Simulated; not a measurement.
# H7NOSSi2: energies of removing a hydrogen

Wanted for H7NOSSi2: energies of removing a hydrogen.

Computed with an electronic-structure code, driven from Python. Level of theory: r2SCAN0/def2-SVPD.

## Step 1: Starting point

Bond lengths: N1–Si2 1.645 Å, Si2–O3 1.620 Å, Si2–S4 2.110 Å, S4–Si5 2.065 Å, N1–H6 1.094 Å, N1–H7 1.014 Å, Si2–H8 1.475 Å, O3–H9 0.985 Å, Si5–H10 1.461 Å, Si5–H11 1.511 Å, Si5–H12 1.476 Å. Angles (14 of 17 angles, heavy atoms first): N1–Si2–O3 101.2°, N1–Si2–S4 107.1°, O3–Si2–S4 109.3°, Si2–S4–Si5 96.3°, N1–Si2–H8 110.3°, O3–Si2–H8 114.0°, S4–Si2–H8 114.0°, Si2–N1–H6 105.6°, Si2–N1–H7 108.5°, Si2–O3–H9 117.6°, S4–Si5–H10 110.4°, S4–Si5–H11 108.8°, S4–Si5–H12 108.8°, H6–N1–H7 100.1°.

No structure file is read: the coordinates are typed or built in the script.

## Step 2: The code

The input, h7nossi2_bde.py:

```python
"""X-H bond energies of H7NOSSi2 without relaxation."""

import dft as az
from ase import Atoms

BASIS = "def2-SVPD"
XC = "R2SCAN0"


def energy_of(molecule, charge=0, unpaired=0):
    calc = molecule.calculation().basis(gaussian=BASIS).functional(XC)
    if charge:
        calc = calc.charge(charge)
    if unpaired:
        calc = calc.spin("collinear", total=unpaired)
    report = calc.run().report
    if report["published_state_doubts"]:
        print("  doubts:", report["published_state_doubts"])
    return report["free_energy_ev"]

def without(molecule, index):
    rest = az.Crystal.molecule()
    for i, site in enumerate(molecule.cartesian_sites):
        if i != index:
            rest = rest.atom(site.symbol, site.position_ang)
    return rest


def main() -> None:
    atoms = Atoms(["N", "Si", "O", "S", "Si", "H", "H", "H", "H", "H", "H", "H"], positions=[
        [-2.0432, -0.8962, 0.6914],
        [-0.4511, -0.5994, 0.4046],
        [0.0564, -0.1577, 1.8779],
        [-0.3535, 1.0615, -0.8931],
        [1.6804, 0.9623, -1.2384],
        [-2.5244, 0.0857, 0.7248],
        [-2.4583, -1.2682, -0.1561],
        [0.2092, -1.8092, -0.1202],
        [-0.5447, -0.3323, 2.639],
        [2.0436, -0.3518, -1.7641],
        [2.4085, 1.2241, 0.0591],
        [2.0541, 2.026, -2.1909],
    ])
    molecule = az.Crystal.molecule_from_ase(atoms)

    whole = energy_of(molecule, 0)
    hydrogen = energy_of(az.Crystal.molecule().atom("H", (0, 0, 0)), 0, 1)
    print(f"E(molecule) = {whole:.5f} eV, E(H) = {hydrogen:.5f} eV")
    for index in [6, 7, 8]:
        radical = energy_of(without(molecule, index), 0, 1)
        print(f"H{index}: homolysis {(radical + hydrogen - whole):.3f} eV")
        anion = energy_of(without(molecule, index), -1)
        print(f"H{index}: loss of a proton {(anion - whole):.3f} eV")


if __name__ == "__main__":
    main()
```

## Step 3: What the engine is handed

The engine receives this input (first run):

```yaml
crystal:
  periodic: [false, false, false]
  atoms:
    - { symbol: "N", position_ang: [-2.0432, -0.8962, 0.6914] }
    - { symbol: Si, position_ang: [-0.4511, -0.5994, 0.4046] }
    - { symbol: O, position_ang: [0.0564, -0.1577, 1.8779] }
    - { symbol: S, position_ang: [-0.3535, 1.0615, -0.8931] }
    - { symbol: Si, position_ang: [1.6804, 0.9623, -1.2384] }
    - { symbol: H, position_ang: [-2.5244, 0.0857, 0.7248] }
    - { symbol: H, position_ang: [-2.4583, -1.2682, -0.1561] }
    - { symbol: H, position_ang: [0.2092, -1.8092, -0.1202] }
    - { symbol: H, position_ang: [-0.5447, -0.3323, 2.639] }
    - { symbol: H, position_ang: [2.0436, -0.3518, -1.7641] }
    - { symbol: H, position_ang: [2.4085, 1.2241, 0.0591] }
    - { symbol: H, position_ang: [2.0541, 2.026, -2.1909] }
basis:
  gaussian:
    orbitals: def2-SVPD
hamiltonian:
  xc: r2scan0
```

## Step 4: Launch

Launch:

```sh
python h7nossi2_bde.py
```

What it wrote:

```text
E(molecule) = -30229.18554 eV, E(H) = -13.58464 eV
H6: homolysis 4.908 eV
H6: loss of a proton 16.517 eV
H7: homolysis 4.059 eV
H7: loss of a proton 16.729 eV
H8: homolysis 5.212 eV
H8: loss of a proton 15.910 eV
```

Run time: 7.7 min. Hardware: 1 thread of Arm Neoverse N1, shared host; peak memory 1 GiB.

## Step 5: Inputs of later runs

The engine's inputs for some of the other runs:

Run 2, against run 1:

```diff
@@ -4,12 +4 @@
-    - { symbol: "N", position_ang: [-2.0432, -0.8962, 0.6914] }
-    - { symbol: Si, position_ang: [-0.4511, -0.5994, 0.4046] }
-    - { symbol: O, position_ang: [0.0564, -0.1577, 1.8779] }
-    - { symbol: S, position_ang: [-0.3535, 1.0615, -0.8931] }
-    - { symbol: Si, position_ang: [1.6804, 0.9623, -1.2384] }
-    - { symbol: H, position_ang: [-2.5244, 0.0857, 0.7248] }
-    - { symbol: H, position_ang: [-2.4583, -1.2682, -0.1561] }
-    - { symbol: H, position_ang: [0.2092, -1.8092, -0.1202] }
-    - { symbol: H, position_ang: [-0.5447, -0.3323, 2.639] }
-    - { symbol: H, position_ang: [2.0436, -0.3518, -1.7641] }
-    - { symbol: H, position_ang: [2.4085, 1.2241, 0.0591] }
-    - { symbol: H, position_ang: [2.0541, 2.026, -2.1909] }
+    - { symbol: H, position_ang: [0.0, 0.0, 0.0] }
@@ -20,0 +10,3 @@
+magnetization:
+  spin_polarized: true
+  initial_magnetization: 1.0
```

Run 3, against run 1:

```diff
@@ -10 +9,0 @@
-    - { symbol: H, position_ang: [-2.4583, -1.2682, -0.1561] }
@@ -20,0 +20,3 @@
+magnetization:
+  spin_polarized: true
+  initial_magnetization: 1.0
```

Run 5, against run 1:

```diff
@@ -11 +10,0 @@
-    - { symbol: H, position_ang: [0.2092, -1.8092, -0.1202] }
@@ -20,0 +20,3 @@
+magnetization:
+  spin_polarized: true
+  initial_magnetization: 1.0
```

## Step 6: What the script built

Run 8 starts from these 11 atoms:

```xyz
11

N    -2.043   -0.896    0.691
Si   -0.451   -0.599    0.405
O     0.056   -0.158    1.878
S    -0.353    1.062   -0.893
Si    1.680    0.962   -1.238
H    -2.524    0.086    0.725
H    -2.458   -1.268   -0.156
H     0.209   -1.809   -0.120
H     2.044   -0.352   -1.764
H     2.409    1.224    0.059
H     2.054    2.026   -2.191
```

## Step 7: What each run gave

From the records of these 8 runs:

| run | system | unpaired or total moment | energy (eV) | <S²> | SCF cycles | CPU time (s) |
| --- | --- | --- | --- | --- | --- | --- |
| 1 | H7NOSSi2 | not set | -30229.1855 | 0.00 | 17 | 30 |
| 2 | H | 1 | -13.5846 | 0.75 | 7 | 0.52 |
| 3 | H6NOSSi2 | 1 | -30210.6933 | 0.76 | 31 | 81 |
| 4 | H6NOSSi2, charge -1 | not set | -30212.6686 | 0.00 | 20 | 28 |
| 5 | H6NOSSi2 | 1 | -30211.5414 | 0.75 | 18 | 60 |
| 6 | H6NOSSi2, charge -1 | not set | -30212.4565 | 0.00 | 18 | 29 |
| 7 | H6NOSSi2 | 1 | -30210.3891 | 0.76 | 47 | 200 |
| 8 | H6NOSSi2, charge -1 | not set | -30213.2758 | 0.00 | 19 | 28 |

Totals carry meaning only in balanced differences at one level of theory.

## Step 8: Results

```
                                              quantity                          value
weakest bond to hydrogen among those tried (homolysis)  H7 (counted from 0), 4.059 eV
            easiest loss of a proton among those tried                  H8, 15.910 eV
                                         runs compared                              8
```

In words: The fragments aren't relaxed and zero-point energy is left out, so these aren't bond dissociation enthalpies. Losing a bare proton in the gas phase costs far more than homolysis, as charges must be parted. The dearest, run 7, took some 400 times as long as run 2. The geometry is a force-field or estimated start, not a minimum of this method, and the basis set is short of its limit. All parts are taken at fixed geometry, without zero-point energy.
